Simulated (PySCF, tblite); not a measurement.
# C4H13B3N2: geometry, infrared bands and NMR shifts

Aim: predict the infrared bands and NMR shifts of C4H13B3N2 (`CBBB(N)NC1CC1`).

Programs: tblite 0.8.0 and PySCF 2.14.0, with density-fitted response routines of our own. Each step states its level of theory. These are calculated values for one molecule in the gas phase, unless marked as measured. Atoms are numbered from 0 throughout.

### 1 The molecule as given

22 atoms, charge 0, multiplicity 1; geometry from: force field or distance geometry start.

Bonds of the start (Å): C0–B1 1.60, B1–B2 1.66, B2–B3 1.68, B3–N4 1.51, B3–N5 1.54, N5–C6 1.46, C6–C7 1.51, C7–C8 1.52, C8–C6 1.52, C0–H9 1.12, C0–H10 1.11, C0–H11 1.10, B1–H12 1.16, B2–H13 1.18, N4–H14 1.04, N4–H15 1.04, N5–H16 1.05, C6–H17 1.11, C7–H18 1.11, C7–H19 1.11, C8–H20 1.12, C8–H21 1.11.

### 2 Optimising the geometry with GFN2-xTB

Job settings and geometry (Å):

```
{"job": {"kind": "relax", "xc": "GFN2-xTB", "basis": "xTB"}, "charge": 0, "multiplicity": 1}
C      3.918600     1.000200     0.065200
B      2.717900     0.190900    -0.608800
B      1.304200    -0.034300     0.225200
B      0.016000    -0.872100    -0.455000
N      0.152000    -1.533800    -1.808600
N     -1.283200    -1.076800     0.340200
C     -1.963600     0.209900     0.475900
C     -2.968700     0.492100    -0.615800
C     -3.444300     0.041400     0.755600
H      3.569200     2.035900     0.291900
H      4.219800     0.504800     1.006200
H      4.768200     1.037300    -0.629900
H      2.852800    -0.264000    -1.672300
H      1.180700     0.431300     1.299500
H      0.977600    -2.160100    -1.781100
H      0.361800    -0.774800    -2.492900
H     -1.019700    -1.403500     1.304000
H     -1.468200     1.050400     0.999000
H     -3.128200     1.569900    -0.824700
H     -3.047700    -0.293700    -1.398800
H     -3.901500     0.866900     1.363700
H     -3.824300    -0.998800     0.788500
```

Run with:

```console
> OMP_NUM_THREADS=1 python probes_run.py task.json out
```

One launch serves the whole session: the jobs run in the order shown.

What it wrote:

```text
step      E/eV     max force
  0    -669.31096    1.573
  1    -669.53233    0.930
  2    -669.67285    0.592
  3    -669.70071    0.516
  4    -669.73826    0.312
  5    -669.75512    0.373
  6    -669.77960    0.474
  7    -669.79624    0.367
  8    -669.82035    0.345
  9    -669.84428    0.362
 10    -669.87851    0.486
 11    -669.91726    0.551
 12    -669.97037    0.687
 13    -670.04580    0.877
 14    -670.14841    0.946
 15    -670.25919    0.950
 16    -670.35135    0.904
 17    -670.35618    2.249
 18    -670.49111    0.653
 19    -670.57185    0.564
 20    -670.73264    1.086
 21    -670.80512    0.741
 22    -670.90952    0.827
 23    -670.97426    0.810
 24    -670.95871    1.727
 25    -671.07815    0.720
 26    -671.12287    0.472
 27    -671.21981    0.738
 28    -671.25338    0.607
 29    -671.32263    0.480
 30    -671.35555    0.490
 31    -671.37621    0.806
 32    -671.41483    0.352
 33    -671.44293    0.521
 34    -671.47485    0.400
 35    -671.50322    0.534
 36    -671.54622    0.612
 37    -671.58602    0.505
 38    -671.61657    0.560
 39    -671.63625    0.985
 40    -671.66502    0.442
 41    -671.68491    0.444
 42    -671.70988    0.443
 43    -671.73255    0.498
 44    -671.76307    0.402
 45    -671.78794    0.349
 46    -671.81008    0.491
 47    -671.83407    0.405
 48    -671.86090    0.539
 49    -671.89556    0.574
 50    -671.92999    0.441
 51    -671.96791    0.632
 52    -671.99004    0.533
 53    -672.02305    0.436
 54    -672.04240    0.348
 55    -672.05827    0.395
 56    -672.07304    0.437
 57    -672.08916    0.341
 58    -672.10752    0.324
 59    -672.11810    0.239
 60    -672.12353    0.288
 61    -672.13167    0.148
 62    -672.13686    0.116
 63    -672.14139    0.157
 64    -672.14581    0.163
 65    -672.15050    0.148
 66    -672.15583    0.157
 67    -672.16176    0.162
 68    -672.16699    0.178
 69    -672.17119    0.157
 70    -672.17592    0.131
 71    -672.18291    0.155
 72    -672.19109    0.204
 73    -672.20013    0.209
 74    -672.20713    0.224
 75    -672.21315    0.179
 76    -672.21852    0.160
 77    -672.22700    0.175
 78    -672.23155    0.153
 79    -672.23693    0.144
 80    -672.24028    0.170
 81    -672.24379    0.108
 82    -672.24692    0.093
 83    -672.24890    0.071
 84    -672.24996    0.074
 85    -672.25083    0.064
 86    -672.25205    0.074
 87    -672.25388    0.082
 88    -672.25591    0.089
 89    -672.25810    0.101
 90    -672.26047    0.108
 91    -672.26319    0.101
 92    -672.26600    0.081
 93    -672.26835    0.100
 94    -672.27024    0.093
 95    -672.27180    0.098
 96    -672.27331    0.090
 97    -672.27489    0.077
 98    -672.27659    0.095
 99    -672.27823    0.091
100    -672.28006    0.083
101    -672.28166    0.075
102    -672.28292    0.091
103    -672.28384    0.074
104    -672.28476    0.068
105    -672.28556    0.047
106    -672.28608    0.049
107    -672.28648    0.041
108    -672.28681    0.040
109    -672.28714    0.042
110    -672.28753    0.045
111    -672.28792    0.045
112    -672.28832    0.044
113    -672.28866    0.039
114    -672.28898    0.046
115    -672.28929    0.050
116    -672.28963    0.041
117    -672.28994    0.038
118    -672.29020    0.029
119    -672.29041    0.029
120    -672.29060    0.038
121    -672.29081    0.031
122    -672.29106    0.030
123    -672.29136    0.035
124    -672.29169    0.043
125    -672.29205    0.051
126    -672.29247    0.053
127    -672.29295    0.047
128    -672.29356    0.061
129    -672.29437    0.071
130    -672.29526    0.065
131    -672.29593    0.046
132    -672.29630    0.044
133    -672.29660    0.044
134    -672.29705    0.053
135    -672.29773    0.060
136    -672.29854    0.053
137    -672.29923    0.052
138    -672.29968    0.045
139    -672.30007    0.045
140    -672.30047    0.044
141    -672.30091    0.061
142    -672.30129    0.055
143    -672.30170    0.044
144    -672.30226    0.063
145    -672.30300    0.070
146    -672.30387    0.063
147    -672.30484    0.064
148    -672.30585    0.075
149    -672.30699    0.102
150    -672.30812    0.084
151    -672.30953    0.079
152    -672.31083    0.083
153    -672.31268    0.102
154    -672.31488    0.107
155    -672.31737    0.122
156    -672.31841    0.126
157    -672.32091    0.092
158    -672.32231    0.072
159    -672.32558    0.109
160    -672.32671    0.101
161    -672.32828    0.083
162    -672.32903    0.072
163    -672.33004    0.074
164    -672.33129    0.080
165    -672.33263    0.095
166    -672.33408    0.130
167    -672.33553    0.126
168    -672.33704    0.092
169    -672.33866    0.086
170    -672.33969    0.070
171    -672.34007    0.102
172    -672.34106    0.058
173    -672.34156    0.054
174    -672.34196    0.057
175    -672.34238    0.046
176    -672.34269    0.029
177    -672.34298    0.034
178    -672.34335    0.032
179    -672.34360    0.038
180    -672.34380    0.027
181    -672.34394    0.025
182    -672.34405    0.025
183    -672.34416    0.019
184    -672.34426    0.021
185    -672.34431    0.020
186    -672.34437    0.013
187    -672.34443    0.019
188    -672.34449    0.019
189    -672.34453    0.014
190    -672.34456    0.012
191    -672.34459    0.011
192    -672.34462    0.016
193    -672.34466    0.015
194    -672.34470    0.016
195    -672.34474    0.016
196    -672.34478    0.013
197    -672.34481    0.009
```

Step by step: (not every step is listed)

```
step  energy from step 0 (eV)  largest force (eV/Å)
   0                   0.0000                1.5731
   1                  -0.2214                0.9301
   2                  -0.3619                0.5916
   3                  -0.3897                0.5165
   4                  -0.4273                0.3115
   5                  -0.4442                0.3732
   6                  -0.4686                0.4740
   7                  -0.4853                0.3675
   8                  -0.5094                0.3446
  26                  -1.8119                0.4721
  44                  -2.4521                0.4015
  62                  -2.8259                0.1158
  80                  -2.9293                0.1703
  98                  -2.9656                0.0950
 116                  -2.9787                0.0413
 134                  -2.9861                0.0534
 152                  -2.9999                0.0835
 170                  -3.0287                0.0699
 188                  -3.0335                0.0187
 192                  -3.0337                0.0157
 193                  -3.0337                0.0146
 194                  -3.0337                0.0158
 195                  -3.0338                0.0160
 196                  -3.0338                0.0127
 197                  -3.0339                0.0095
```

Close pairs (by a distance rule), those that changed most:

```
  bond  before (Å)  after (Å)  change (Å)
 B3–N5       1.537      1.414      -0.123
 B3–N4       1.513      1.412      -0.101
 B1–B2       1.657      1.610      -0.047
C8–H20       1.123      1.079      -0.044
 N5–C6       1.462      1.419      -0.043
N5–H16       1.051      1.010      -0.041
N4–H15       1.043      1.003      -0.040
C7–H19       1.112      1.080      -0.032
```

The end geometry stands in the next job.

### 3 Infrared spectrum with GFN2-xTB

Job settings and geometry (Å):

```
{"job": {"kind": "ir", "xc": "GFN2-xTB", "basis": "xTB"}, "charge": 0, "multiplicity": 1}
C      2.360551     1.683903    -0.062362
B      2.587938     0.110766    -0.026171
B      1.518049    -0.946253     0.548338
B      0.316081    -1.490170    -0.486833
N      0.516714    -2.555209    -1.391153
N     -0.956712    -0.874554    -0.501358
C     -1.375693     0.214703     0.305620
C     -2.146943     1.364100    -0.284314
C     -2.823786     0.401019     0.654815
H      1.442598     2.025502     0.410286
H      3.192288     2.204415     0.411357
H      2.342497     2.026442    -1.096594
H      3.593921    -0.236772    -0.540815
H      1.516083    -1.366212     1.647256
H     -0.190469    -2.892698    -2.022137
H      1.380840    -3.058051    -1.469574
H     -1.668454    -1.175307    -1.152429
H     -0.641584     0.449372     1.066490
H     -1.940782     2.363133     0.066660
H     -2.410178     1.317255    -1.330478
H     -3.081901     0.742899     1.645195
H     -3.541470    -0.288895     0.235437
```

What it wrote:

```text
mode    cm-1     km/mol
  1      24.6      0.70
  2      35.8      0.74
  3      45.7      1.15
  4      69.0      0.04
  5     104.8      0.32
  6     115.1      0.16
  7     152.3      0.40
  8     199.3      0.43
  9     274.6      1.78
 10     362.8      5.56
 11     395.1     67.32
 12     400.4     55.66
 13     413.6     36.53
 14     427.3      3.47
 15     484.4      3.01
 16     576.5    147.51
 17     613.3     18.24
 18     640.7     46.89
 19     691.9     24.86
 20     758.0     32.18
 21     790.1      2.79
 22     797.0     40.32
 23     817.5      7.88
 24     842.1      0.11
 25     856.2     47.91
 26     909.5      1.58
 27     926.8     29.39
 28     942.7     20.19
 29    1006.6      8.58
 30    1008.9      6.82
 31    1054.6      0.60
 32    1071.3      2.40
 33    1095.8      0.12
 34    1122.3     82.71
 35    1153.6      0.12
 36    1173.5     29.18
 37    1229.1    121.13
 38    1244.1      9.15
 39    1279.7    125.72
 40    1325.8     91.67
 41    1373.1      4.85
 42    1437.4      1.48
 43    1442.5    243.80
 44    1488.3    111.84
 45    1499.5      2.82
 46    1501.0      2.59
 47    1543.0     64.31
 48    2525.1    181.85
 49    2574.5    138.72
 50    2997.6     37.14
 51    3009.3     45.97
 52    3028.5     35.45
 53    3045.9     21.83
 54    3081.5     24.46
 55    3086.4     15.80
 56    3090.8     23.05
 57    3108.4     70.61
 58    3416.3     16.97
 59    3483.1     11.84
 60    3554.3      3.85
```

Which atoms move in the most intense modes:

```
cm⁻¹  km/mol                                 atoms
 576   147.5                     H16 70 %, N5 19 %
1229   121.1                      B3 46 %, N4 15 %
1280   125.7            H16 46 %, B3 20 %, C6 13 %
1326    91.7                      B3 31 %, C6 21 %
1442   243.8  N5 24 %, H16 15 %, C6 12 %, H20 10 %
1488   111.8   C6 19 %, C8 14 %, C7 13 %, H21 11 %
2525   181.8                              H12 92 %
2574   138.7                              H13 91 %
```

### 4 Shielding tensors: PBE0/pcSseg-1

The job, as its differences from that of step 3:

```diff
@@ -1,2 +1,2 @@
-{"job": {"kind": "ir", "xc": "GFN2-xTB", "basis": "xTB"}, "charge": 0, "multiplicity": 1}
+{"job": {"kind": "nmr", "xc": "PBE0", "basis": "pcSseg-1"}, "charge": 0, "multiplicity": 1}
 C      2.360551     1.683903    -0.062362
```

With the program's defaults for keys left out, this is: GIAO PBE0/pcSseg-1 NMR shielding, non-relativistic, gas phase.

What it wrote:

```text
coarse grid: 17792 points
cycle   1  E = -343.6961644187  dE =  1.041e+00  |g| = 5.818e-01  |ddm| = 4.093e+00
cycle   2  E = -343.6888122587  dE =  7.352e-03  |g| = 6.398e-01  |ddm| = 1.067e+00
cycle   3  E = -343.7849913100  dE = -9.618e-02  |g| = 6.132e-02  |ddm| = 5.603e-01
cycle   4  E = -343.7857327313  dE = -7.414e-04  |g| = 2.762e-02  |ddm| = 8.322e-02
cycle   5  E = -343.7859141480  dE = -1.814e-04  |g| = 5.189e-03  |ddm| = 2.601e-02
cycle   6  E = -343.7859203748  dE = -6.227e-06  |g| = 1.542e-03  |ddm| = 6.813e-03
final grid: 170280 points
cycle   7  E = -343.8295771560  dE = -5.192e-05  |g| = 1.076e-02  |ddm| = 3.722e-02
cycle   8  E = -343.8295666271  dE =  1.053e-05  |g| = 1.288e-02  |ddm| = 2.018e-02
cycle   9  E = -343.8296058070  dE = -3.918e-05  |g| = 9.034e-04  |ddm| = 1.075e-02
cycle  10  E = -343.8296060113  dE = -2.043e-07  |g| = 2.842e-04  |ddm| = 1.084e-03
cycle  11  E = -343.8296060264  dE = -1.510e-08  |g| = 1.019e-04  |ddm| = 2.551e-04
cycle  12  E = -343.8296060289  dE = -2.439e-09  |g| = 2.344e-05  |ddm| = 1.109e-04
cycle  13  E = -343.8296060290  dE = -1.251e-10  |g| = 6.613e-06  |ddm| = 2.917e-05
converged SCF energy = -343.8296060290

GIAO shielding tensors (ppm)
atom      isotropic    diamagn.    paramagn.     s11        s22        s33       span
  0 C      175.657     252.622     -76.965    150.161    171.837    204.973     54.811
  1 B       -0.398     193.647    -194.044   -119.446     -4.844    123.097    242.543
  2 B      -24.824     197.925    -222.750   -165.475    -36.127    127.129    292.603
  3 B       70.985     198.465    -127.480     45.438     51.965    115.550     70.112
  4 N      203.465     315.973    -112.508    156.616    211.875    241.905     85.289
  5 N      167.747     321.841    -154.095    134.107    159.205    209.928     75.821
  6 C      153.278     239.805     -86.527    115.079    138.223    206.531     91.452
  7 C      177.270     253.755     -76.485    143.905    174.048    213.857     69.952
  8 C      177.481     258.408     -80.927    145.137    174.285    213.020     67.883
  9 H       30.015      34.749      -4.735     26.595     28.813     34.636      8.041
 10 H       30.702      28.033       2.669     26.521     28.194     37.391     10.869
 11 H       30.592      30.691      -0.099     26.514     29.148     36.115      9.601
 12 H       22.055      30.105      -8.050     11.981     25.065     29.120     17.139
 13 H       19.123      30.624     -11.501      3.061     24.477     29.832     26.771
 14 H       29.680      31.476      -1.796     24.444     27.333     37.262     12.818
 15 H       29.976      30.913      -0.937     24.255     26.489     39.185     14.930
 16 H       30.357      35.492      -5.135     23.616     32.268     35.188     11.571
 17 H       30.064      33.076      -3.011     24.218     29.464     36.510     12.292
 18 H       31.219      31.724      -0.505     26.116     26.931     40.611     14.494
 19 H       31.669      32.490      -0.820     26.807     29.149     39.051     12.244
 20 H       31.104      31.421      -0.317     25.374     27.086     40.852     15.478
 21 H       31.620      32.307      -0.688     26.429     29.203     39.227     12.799
```

Run time: 44 s. Hardware: 1 thread of Arm Neoverse V2, shared host; peak memory 1.1 GiB.

Shifts follow as δ = σ(reference) − σ, with reference shieldings (ppm) from runs at the same level and on the same kind of geometry: ¹H TMS 31.72, ¹³C TMS 186.9, ¹⁵N NH3 267.7, ¹¹B BF3·OEt2 100.1. The references are single molecules in the gas phase, so shifts against H2O, NH3, PH3, H3PO4 or CFCl3 are not on the usual liquid scales and can be off by tens of ppm. Atoms listed in one row are averaged.

```
       atoms                               environment  σ (ppm)  δ (ppm)  δ scaled to CDCl3
          C6                three-membered-ring carbon    153.3     33.6               30.9
          C0                 methyl carbon bonded to B    175.7     11.3                9.1
      C7, C8                three-membered-ring carbon    177.4      9.5                7.4
         H13         hydrogen on a boron bonded to 2 B    19.12    12.59                  –
         H12        hydrogen on a boron bonded to C, B    22.06     9.66                  –
    H14, H15        hydrogen on a nitrogen bonded to B    29.83     1.89                  –
         H17  hydrogen on a three-membered-ring carbon    30.06     1.65               1.66
         H16     hydrogen on a nitrogen bonded to C, B    30.36     1.36                  –
H9, H10, H11   hydrogen on a methyl carbon bonded to B    30.44     1.28               1.31
    H18, H20  hydrogen on a three-membered-ring carbon    31.16     0.56               0.63
    H19, H21  hydrogen on a three-membered-ring carbon    31.64     0.07               0.17
          B2                    boron bonded to 2 B, H    -24.8    124.9                  –
          B1                   boron bonded to C, B, H     -0.4    100.5                  –
          B3                    boron bonded to B, 2 N     71.0     29.1                  –
          N5                nitrogen bonded to C, B, H    167.7    100.0                  –
          N4                 nitrogen bonded to B, 2 H    203.5     64.3                  –
```

The scaled column applies a straight-line fit of computed shieldings to shifts measured in CDCl3 (root-mean-square error 0.16 ppm for H, 1.9 ppm for C).

Charges from the same density, by scheme (e):

```
 atoms  Mulliken    IAO  Hirshfeld  ESP fit
    C0     -0.51  -0.55      -0.19    -0.58
    B1      0.12   0.05       0.09     0.34
    B2     -0.25  -0.11       0.03    -0.10
    B3      0.41   0.18       0.10     0.59
    N4     -0.49  -0.58      -0.27    -1.09
    N5     -0.47  -0.40      -0.19    -0.85
    C6     -0.07   0.00       0.01     0.17
C7, C8     -0.21  -0.31      -0.10    -0.33
```

Mayer bond orders: C0–B1 1.03, B1–B2 1.10, B2–B3 0.96, B3–N4 1.21, B3–N5 1.14, N5–C6 1.01, C6–C7 0.95, C7–C8 0.95, C8–C6 0.96.

Ring of atoms C6, C7, C8: NICS(0) -40.4, NICS(1) -8.2, NICS(1)zz -20.3 ppm (means of both faces).

In rings of three or four atoms NICS is ruled by the nearby σ bonds, so it says little on aromaticity.

### 5 What came out

```
                                                               quantity                                                value
                              strongest single infrared mode (GFN2-xTB)                                1442 cm⁻¹, 244 km/mol
                                           zero-point energy (GFN2-xTB)                                       111.1 kcal/mol
¹³C shifts against TMS (PBE0/pcSseg-1, means over atoms taken as alike)                                  33.6, 11.3, 9.5 ppm
 ¹H shifts against TMS (PBE0/pcSseg-1, means over atoms taken as alike)  12.59, 9.66, 1.89, 1.65, 1.36, 1.28, 0.56, 0.07 ppm
                            ¹¹B shifts against BF3·OEt2 (PBE0/pcSseg-1)                               124.9, 100.5, 29.1 ppm
                                 ¹⁵N shifts against NH3 (PBE0/pcSseg-1)                                      100.0, 64.3 ppm
```

**Reading.** Relaxing lowered the energy by 3.034 eV in 197 steps; the close pair that moved most is B3–N5, from 1.537 to 1.414 Å. No mode is imaginary among the 60: a minimum at this level. The strongest single mode, at 1442 cm⁻¹, is spread over several atoms, N5, H16, C6, H20 among them. Unscaled tight-binding wavenumbers are off by several per cent, some by more. Its intensities can rank the bands wrongly. At PBE0/pcSseg-1: Shielding is most anisotropic at B2 (span 293 ppm, paramagnetic term -223 ppm).
